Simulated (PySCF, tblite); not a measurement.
**C₆H₆BF₃: geometry, infrared bands and NMR shifts**

What infrared bands and NMR shifts should C₆H₆BF₃ (`C=C(C)[C@@]1(B(F)F)C=C1F`) show?

Computed with tblite 0.8.0 and PySCF 2.14.0, with density-fitted response routines of our own, on a single molecule in the gas phase. Atoms are numbered from 0 throughout.

## 1. Starting geometry

16 atoms, charge 0, multiplicity 1; geometry from: force field or distance geometry start.

Bonds of the start (Å): C0–C1 1.36, C1–C2 1.50, C1–C3 1.51, C3–B4 1.59, B4–F5 1.46, B4–F6 1.44, C3–C7 1.41, C7–C8 1.45, C8–F9 1.36, C8–C3 1.39, C0–H10 1.09, C0–H11 1.07, C2–H12 1.11, C2–H13 1.11, C2–H14 1.12, C7–H15 1.09.

## 2. Relaxing the molecule with GFN2-xTB

Job settings and geometry (Å):

```
{"job": {"kind": "relax", "xc": "GFN2-xTB", "basis": "xTB"}, "charge": 0, "multiplicity": 1}
C      1.538500    -0.460100     1.034100
C      0.695800     0.153300     0.161400
C      1.260300     1.169300    -0.782300
C     -0.749400    -0.258800     0.077700
B     -1.177000    -1.443800    -0.886200
F     -1.324600    -1.163500    -2.306500
F     -0.992400    -2.807600    -0.472400
C     -1.476500    -0.170800     1.282800
C     -1.671400     0.776300     0.201300
F     -2.300500     1.871600    -0.308600
H      1.164500    -1.232100     1.704300
H      2.577600    -0.191700     1.079900
H      1.632200     2.047600    -0.208800
H      2.080900     0.728100    -1.384000
H      0.462700     1.533000    -1.485700
H     -1.728400    -0.542100     2.281500
```

Run with:

```sh
$ OMP_NUM_THREADS=1 python probes_run.py task.json out
```

One launch serves the whole session: the jobs run in the order shown.

Output:

```text
step      E/eV     max force
  0    -849.55530    7.027
  1    -851.18239    2.218
  2    -851.38038    4.837
  3    -851.56895    1.768
  4    -851.63663    1.264
  5    -851.67936    0.434
  6    -851.70142    0.350
  7    -851.71171    0.386
  8    -851.72205    0.223
  9    -851.72777    0.222
 10    -851.73384    0.205
 11    -851.73795    0.232
 12    -851.74052    0.161
 13    -851.74187    0.077
 14    -851.74263    0.054
 15    -851.74297    0.047
 16    -851.74322    0.046
 17    -851.74358    0.050
 18    -851.74418    0.085
 19    -851.74501    0.103
 20    -851.74595    0.083
 21    -851.74690    0.066
 22    -851.74803    0.087
 23    -851.74963    0.110
 24    -851.75154    0.128
 25    -851.75297    0.080
 26    -851.75362    0.062
 27    -851.75395    0.050
 28    -851.75426    0.059
 29    -851.75462    0.062
 30    -851.75494    0.046
 31    -851.75515    0.041
 32    -851.75530    0.038
 33    -851.75545    0.029
 34    -851.75559    0.033
 35    -851.75575    0.028
 36    -851.75591    0.036
 37    -851.75612    0.039
 38    -851.75638    0.044
 39    -851.75669    0.044
 40    -851.75705    0.053
 41    -851.75751    0.068
 42    -851.75808    0.070
 43    -851.75869    0.067
 44    -851.75924    0.075
 45    -851.75978    0.090
 46    -851.76058    0.112
 47    -851.76132    0.218
 48    -851.76318    0.138
 49    -851.76561    0.129
 50    -851.76940    0.124
 51    -851.77147    0.145
 52    -851.77338    0.341
 53    -851.78072    0.210
 54    -851.79129    0.171
 55    -851.79026    0.876
 56    -851.80088    0.173
 57    -851.80527    0.182
 58    -851.80991    0.609
 59    -851.81597    0.288
 60    -851.82332    0.132
 61    -851.83381    0.281
 62    -851.84026    0.339
 63    -851.84870    0.439
 64    -851.85917    0.325
 65    -851.87132    0.302
 66    -851.89154    0.377
 67    -851.85600    1.105
 68    -851.90580    0.290
 69    -851.91191    0.319
 70    -851.92454    0.265
 71    -851.92853    0.172
 72    -851.93400    0.420
 73    -851.94556    0.173
 74    -851.95257    0.210
 75    -851.95695    0.135
 76    -851.95960    0.120
 77    -851.96260    0.113
 78    -851.96426    0.101
 79    -851.96543    0.082
 80    -851.96624    0.065
 81    -851.96690    0.048
 82    -851.96734    0.051
 83    -851.96765    0.050
 84    -851.96793    0.048
 85    -851.96824    0.043
 86    -851.96851    0.037
 87    -851.96872    0.035
 88    -851.96893    0.041
 89    -851.96919    0.038
 90    -851.96944    0.035
 91    -851.96961    0.028
 92    -851.96969    0.026
 93    -851.96976    0.023
 94    -851.96986    0.032
 95    -851.97001    0.036
 96    -851.97018    0.038
 97    -851.97034    0.044
 98    -851.97051    0.041
 99    -851.97076    0.035
100    -851.97114    0.049
101    -851.97157    0.051
102    -851.97181    0.046
103    -851.97195    0.051
104    -851.97205    0.040
105    -851.97217    0.021
106    -851.97223    0.023
107    -851.97228    0.019
108    -851.97230    0.031
109    -851.97233    0.015
110    -851.97239    0.023
111    -851.97245    0.031
112    -851.97255    0.030
113    -851.97273    0.031
114    -851.97307    0.036
115    -851.97355    0.055
116    -851.97397    0.071
117    -851.97407    0.100
118    -851.97466    0.049
119    -851.97485    0.034
120    -851.97514    0.034
121    -851.97540    0.039
122    -851.97568    0.047
123    -851.97593    0.034
124    -851.97620    0.032
125    -851.97654    0.037
126    -851.97695    0.059
127    -851.97734    0.058
128    -851.97762    0.047
129    -851.97774    0.036
130    -851.97784    0.051
131    -851.97799    0.034
132    -851.97817    0.025
133    -851.97846    0.029
134    -851.97877    0.050
135    -851.97909    0.062
136    -851.97947    0.078
137    -851.98029    0.078
138    -851.98138    0.065
139    -851.98247    0.101
140    -851.98345    0.077
141    -851.98409    0.068
142    -851.98452    0.070
143    -851.98488    0.043
144    -851.98519    0.042
145    -851.98544    0.039
146    -851.98564    0.034
147    -851.98589    0.037
148    -851.98611    0.040
149    -851.98636    0.050
150    -851.98659    0.053
151    -851.98693    0.052
152    -851.98736    0.054
153    -851.98809    0.068
154    -851.98887    0.078
155    -851.98974    0.149
156    -851.99022    0.147
157    -851.99102    0.044
158    -851.99146    0.041
159    -851.99182    0.054
160    -851.99208    0.037
161    -851.99227    0.021
162    -851.99235    0.027
163    -851.99239    0.014
164    -851.99241    0.010
165    -851.99242    0.009
```

Along the way: (not every step is listed)

```csv
step,energy from step 0 (eV),largest force (eV/Å)
0,0.0000,7.0269
1,-1.6271,2.2177
2,-1.8251,4.8374
3,-2.0136,1.7683
4,-2.0813,1.2644
5,-2.1241,0.4338
6,-2.1461,0.3498
7,-2.1564,0.3863
8,-2.1667,0.2225
23,-2.1943,0.1099
38,-2.2011,0.0441
53,-2.2254,0.2096
68,-2.3505,0.2895
83,-2.4124,0.0505
98,-2.4152,0.0409
113,-2.4174,0.0315
128,-2.4223,0.0475
143,-2.4296,0.0426
158,-2.4362,0.0414
160,-2.4368,0.0374
161,-2.4370,0.0205
162,-2.4370,0.0275
163,-2.4371,0.0140
164,-2.4371,0.0102
165,-2.4371,0.0094
```

Close pairs (by a distance rule), those that changed most:

```csv
bond,before (Å),after (Å),change (Å)
C7–C8,1.451,1.285,-0.166
C3–C7,1.410,1.564,+0.154
B4–F5,1.455,1.318,-0.137
C3–C8,1.392,1.517,+0.126
B4–F6,1.437,1.322,-0.115
C8–F9,1.362,1.308,-0.054
C2–H14,1.124,1.088,-0.036
C7–H15,1.095,1.059,-0.036
```

The next job starts from the end point, and lists it.

## 3. Infrared spectrum with GFN2-xTB

Job settings and geometry (Å):

```
{"job": {"kind": "ir", "xc": "GFN2-xTB", "basis": "xTB"}, "charge": 0, "multiplicity": 1}
C      1.500754     0.002123     1.218179
C      0.781324     0.158505     0.117778
C      1.317219     0.802271    -1.123546
C     -0.655567    -0.277056     0.059518
B     -1.218774    -1.011935    -1.194914
F     -0.525264    -1.355187    -2.262141
F     -2.487442    -1.380733    -1.246260
C     -1.352371    -0.591577     1.424290
C     -1.633281     0.539418     0.883764
F     -2.243944     1.696399     0.878983
H      1.090947    -0.457215     2.101736
H      2.524969     0.324746     1.278269
H      0.643506     1.588929    -1.460081
H      2.299148     1.229176    -0.940850
H      1.397776     0.070466    -1.924669
H     -1.446598    -1.329386     2.178533
```

Output:

```text
mode    cm-1     km/mol
  1      25.2      0.57
  2      44.8      0.04
  3      98.4      1.95
  4     119.2      0.54
  5     135.6      2.00
  6     177.4      2.63
  7     241.1      2.06
  8     301.8      4.72
  9     334.4      1.87
 10     381.1      9.68
 11     397.8     14.14
 12     457.5      1.86
 13     487.6     14.27
 14     541.7     23.07
 15     583.4     66.36
 16     631.8     17.33
 17     646.9     18.50
 18     669.9      3.29
 19     750.9      8.89
 20     883.3      6.90
 21     891.7     25.00
 22     931.9      2.17
 23    1001.2     37.20
 24    1015.6     17.70
 25    1044.9      5.94
 26    1052.8    183.98
 27    1151.0     60.44
 28    1248.8    229.98
 29    1275.7    356.11
 30    1295.7    259.47
 31    1396.2      4.47
 32    1413.3      7.70
 33    1473.3      5.25
 34    1482.3      8.28
 35    1717.8     24.60
 36    1954.4    151.78
 37    3014.7     20.89
 38    3035.0     10.75
 39    3053.8     23.88
 40    3109.4     15.38
 41    3137.2     38.17
 42    3260.4      7.81
```

Which atoms move in the most intense modes:

```csv
cm⁻¹,km/mol,atoms
583,66.4,"B4 36 %, C7 18 %, C8 13 %"
1053,184.0,"F9 25 %, C7 22 %, C8 17 %, C3 11 %"
1151,60.4,"C3 52 %, C8 21 %, C7 12 %"
1249,230.0,"B4 49 %, C1 18 %, F6 16 %"
1276,356.1,"B4 51 %, C1 17 %, F5 14 %"
1296,259.5,"B4 38 %, C3 23 %, C1 21 %"
1954,151.8,"C8 62 %, C7 29 %"
3137,38.2,"H11 70 %, H10 21 %"
```

## 4. Shielding tensors: PBE0/pcSseg-1

Settings changed since step 3:

```diff
@@ -1,2 +1,2 @@
-{"job": {"kind": "ir", "xc": "GFN2-xTB", "basis": "xTB"}, "charge": 0, "multiplicity": 1}
+{"job": {"kind": "nmr", "xc": "PBE0", "basis": "pcSseg-1"}, "charge": 0, "multiplicity": 1}
 C      1.500754     0.002123     1.218179
```

Method: GIAO PBE0/pcSseg-1 NMR shielding, non-relativistic, gas phase.

Output:

```text
coarse grid: 14584 points
cycle   1  E = -555.7978222215  dE =  1.607e+00  |g| = 7.730e-01  |ddm| = 3.775e+00
cycle   2  E = -555.7118752296  dE =  8.595e-02  |g| = 1.073e+00  |ddm| = 1.173e+00
cycle   3  E = -555.9032119383  dE = -1.913e-01  |g| = 1.283e-01  |ddm| = 7.269e-01
cycle   4  E = -555.9065126309  dE = -3.301e-03  |g| = 6.206e-02  |ddm| = 1.777e-01
cycle   5  E = -555.9073673929  dE = -8.548e-04  |g| = 1.757e-02  |ddm| = 5.910e-02
cycle   6  E = -555.9074297128  dE = -6.232e-05  |g| = 4.377e-03  |ddm| = 1.714e-02
cycle   7  E = -555.9074336032  dE = -3.890e-06  |g| = 1.376e-03  |ddm| = 5.021e-03
final grid: 145504 points
cycle   8  E = -555.9817620219  dE = -7.705e-05  |g| = 8.145e-03  |ddm| = 4.361e-02
cycle   9  E = -555.9817533729  dE =  8.649e-06  |g| = 1.055e-02  |ddm| = 1.786e-02
cycle  10  E = -555.9817768483  dE = -2.348e-05  |g| = 1.735e-03  |ddm| = 1.052e-02
cycle  11  E = -555.9817774138  dE = -5.655e-07  |g| = 3.130e-04  |ddm| = 1.531e-03
cycle  12  E = -555.9817774319  dE = -1.812e-08  |g| = 1.568e-04  |ddm| = 4.020e-04
cycle  13  E = -555.9817774369  dE = -5.041e-09  |g| = 3.153e-05  |ddm| = 1.498e-04
cycle  14  E = -555.9817774371  dE = -1.864e-10  |g| = 1.208e-05  |ddm| = 4.013e-05
converged SCF energy = -555.9817774371

GIAO shielding tensors (ppm)
atom      isotropic    diamagn.    paramagn.     s11        s22        s33       span
  0 C       69.500     253.130    -183.630    -38.302     85.797    161.005    199.307
  1 C       29.539     259.850    -230.311    -92.407     24.526    156.499    248.907
  2 C      161.613     247.103     -85.490    146.667    152.215    185.956     39.289
  3 C      150.425     250.025     -99.599     99.248    135.470    216.558    117.311
  4 B       74.525     194.279    -119.755     51.066     81.125     91.384     40.318
  5 F      241.131     469.334    -228.203     61.671    285.934    375.789    314.118
  6 F      246.734     466.879    -220.146     76.911    286.994    376.296    299.384
  7 C      116.654     258.496    -141.842     29.720    148.704    171.538    141.818
  8 C       29.487     253.770    -224.283    -92.772     58.527    122.707    215.478
  9 F      315.193     471.611    -156.418    189.332    280.166    476.080    286.747
 10 H       26.720      32.825      -6.105     23.548     24.968     31.645      8.098
 11 H       26.413      30.972      -4.559     23.694     25.349     30.197      6.503
 12 H       29.987      30.258      -0.271     26.205     29.211     34.544      8.339
 13 H       29.638      29.753      -0.114     25.467     28.149     35.299      9.832
 14 H       28.936      29.442      -0.505     24.239     28.890     33.680      9.441
 15 H       26.607      32.977      -6.369     23.206     25.214     31.402      8.196
```

It took 46 s on 1 thread of Arm Neoverse V1, shared host; peak memory 0.88 GiB.

The references, computed at this level on geometries of the same kind, shield at (ppm): 1H TMS 31.72, 13C TMS 186.9, 19F CFCl3 170.9, 11B BF3·OEt2 100.1. Their shielding less the atom's gives the shift. The references are single molecules in the gas phase, so shifts against H2O, NH3, PH3, H3PO4 or CFCl3 are not on the usual liquid scales and can be off by tens of ppm. Atoms listed in one row are averaged.

```csv
atoms,environment,σ (ppm),δ (ppm),δ scaled to CDCl3
C8,fully substituted alkene carbon,29.5,157.4,151.7
C1,fully substituted alkene carbon,29.5,157.4,151.7
C0,terminal =CH2 carbon,69.5,117.4,112.7
C7,alkene CH,116.7,70.3,66.7
C3,three-membered-ring carbon,150.4,36.5,33.7
C2,allylic methyl carbon,161.6,25.3,22.8
H11,hydrogen on a terminal =CH2 carbon,26.41,5.30,5.11
H15,hydrogen on an alkene CH,26.61,5.11,4.92
H10,hydrogen on a terminal =CH2 carbon,26.72,5.00,4.82
"H12, H13, H14",hydrogen on an allylic methyl carbon,29.52,2.20,2.18
B4,"boron bonded to C, 2 F",74.5,25.5,–
"F5, F6",fluorine bonded to B,243.9,-73.0,–
F9,vinylic fluorine,315.2,-144.2,–
```

The scaled column applies a straight-line fit of computed shieldings to shifts measured in CDCl3, and one for carbons that bear F (root-mean-square error 0.16 ppm for H, 1.9 ppm for C).

Charges from the same density, by scheme (e):

```csv
atoms,Mulliken,IAO,Hirshfeld,ESP fit
C0,-0.04,-0.34,-0.12,-0.61
C1,-0.33,0.02,0.00,0.32
C2,-0.16,-0.43,-0.12,-0.56
C3,-0.49,-0.17,-0.08,-0.22
B4,0.82,0.70,0.30,0.73
"F5, F6",-0.28,-0.31,-0.14,-0.30
C7,-0.13,-0.21,-0.05,-0.38
C8,0.40,0.33,0.10,0.29
F9,-0.20,-0.20,-0.04,-0.11
```

Mayer bond orders: C0–C1 2.01, C1–C2 1.05, C1–C3 0.94, C3–B4 0.91, B4–F5 1.12, B4–F6 1.13, C3–C7 0.85, C7–C8 1.75, C8–F9 1.06, C8–C3 0.99.

Ring of atoms C3, C7, C8: NICS(0) -33.5, NICS(1) -5.1, NICS(1)zz -12.2 ppm (means of both faces).

In rings of three or four atoms NICS is ruled by the nearby σ bonds, so it says little on aromaticity.

The fields below are evaluated on a grid from the run's orbitals.

Frontier orbitals at PBE0/pcSseg-1, with the share of their density that lies nearest to each atom:

```csv
orbital,energy (eV),lies on
HOMO,-7.24,"C0 36 %; C1 28 %; C7, C8 about 6 % each"
LUMO,-0.51,B4 30 %; C8 19 %; C7 14 %
```

ELF in a plane through or near 7 of the atoms.

Ten even steps from ' ' (0.00) to '@' (1.00):
```
                                                        
                                                        
                                                        
                      ..==++::                          
            --##**--..##@@@@%%      ::--==..            
          ++@@@@@@%%++%%@@@@@@    --%%@@@@##--          
          ##@@@@@@@@==::##@@==  ::##@@@@@@@@++          
          ::##@@@@@@::::====  ..++**%%@@@@%%==          
              ..::--##@@%%==::==####==****==::          
          ....    ..++++==####**##%%++++==--..          
        ..====--::::++++++****++****..                  
          ....--****++::....++@@@@##::..--::..          
            ..##@@@@@@--    ::::++--**##%%%%**..        
            ::@@@@@@@@..  --++++::  %%++==%%**..        
              **@@@@--  ::##%%##**::++%%%%##==..        
                ::::    ::**%%##++  ..==**==::          
                          ::====--      ..              
                                                        
                                                        
                                                        
```
The map spans 10.6 Å across and 10.0 Å up, centred on the molecule. Atoms in the plane (x, y in Å): C0 (-1.1, 1.5), B4 (1.2, -1.5), F6 (2.4, -1.9), H10 (-0.4, 2.3), H11 (-2.1, 1.8), H14 (-1.8, -1.6), H15 (2.2, 1.7).

log10 of the density (e/Å³) in the same plane.

Ten even steps from ' ' (-4.0) to '@' (2.5):
```
                                                        
                                                        
                  ............                          
          ....::::::::------::::............            
        ..::::--========++====------------::::..        
        ..::--==++++++++****==----========----..        
        ::--==++**********++======++****++==--::..      
        ..--==++++****##**++====++++****++==--::..      
      ....::--====++******++++++++******++==--::..      
      ..::----======++******++****++++++==----::..      
      ..::--======++++++++++++****++++====----::        
      ..::--====++++++++====++****++++++====--::..      
      ..::----==++**++======++++####****##**++--::      
        ..::--==++++++====++++********##@@**++==::      
        ....::--==========++******++++****++++--::      
          ....::::------==++****++====++++====::..      
                ......::--========--------::::..        
                        ..::::::::......                
                              ..                        
                                                        
```
The map spans 10.6 Å across and 10.0 Å up, centred on the molecule. Atoms in the plane (x, y in Å): C0 (-1.1, 1.5), B4 (1.2, -1.5), F6 (2.4, -1.9), H10 (-0.4, 2.3), H11 (-2.1, 1.8), H14 (-1.8, -1.6), H15 (2.2, 1.7).

On the surface of density 0.002 e/bohr³ the electrostatic potential runs from -0.77 V near F6 to 1.59 V near B4.

## 5. Results

| quantity | value |
| --- | --- |
| strongest single infrared mode (GFN2-xTB) | 1276 cm⁻¹, 356 km/mol |
| zero-point energy (GFN2-xTB) | 67.0 kcal/mol |
| 13C shifts against TMS (PBE0/pcSseg-1) | 157.4, 157.4, 117.4, 70.3, 36.5, 25.3 ppm |
| 1H shifts against TMS (PBE0/pcSseg-1, means over atoms taken as alike) | 5.30, 5.11, 5.00, 2.20 ppm |
| 11B shifts against BF3·OEt2 (PBE0/pcSseg-1) | 25.5 ppm |
| 19F shifts against CFCl3 (PBE0/pcSseg-1, means over atoms taken as alike) | -73.0, -144.2 ppm |
| surface potential, least and greatest | -0.77 V and 1.59 V |

**Reading.** Relaxing lowered the energy by 2.437 eV in 165 steps; the close pair that moved most is C7–C8, from 1.451 to 1.285 Å. All 42 modes are real, so the xTB geometry is a minimum. The strongest single mode, at 1276 cm⁻¹, moves mainly B4. GFN2-xTB is a fitted tight-binding method: band positions and strengths are rough. Its intensities can rank the bands wrongly. At PBE0/pcSseg-1: The widest tensor belongs to F5, F6: span 307 ppm, with a paramagnetic part of -224 ppm. By nearest atom (PBE0/pcSseg-1), the HOMO sits on C0 36 %; C1 28 % and the LUMO on B4 30 %; C8 19 %.
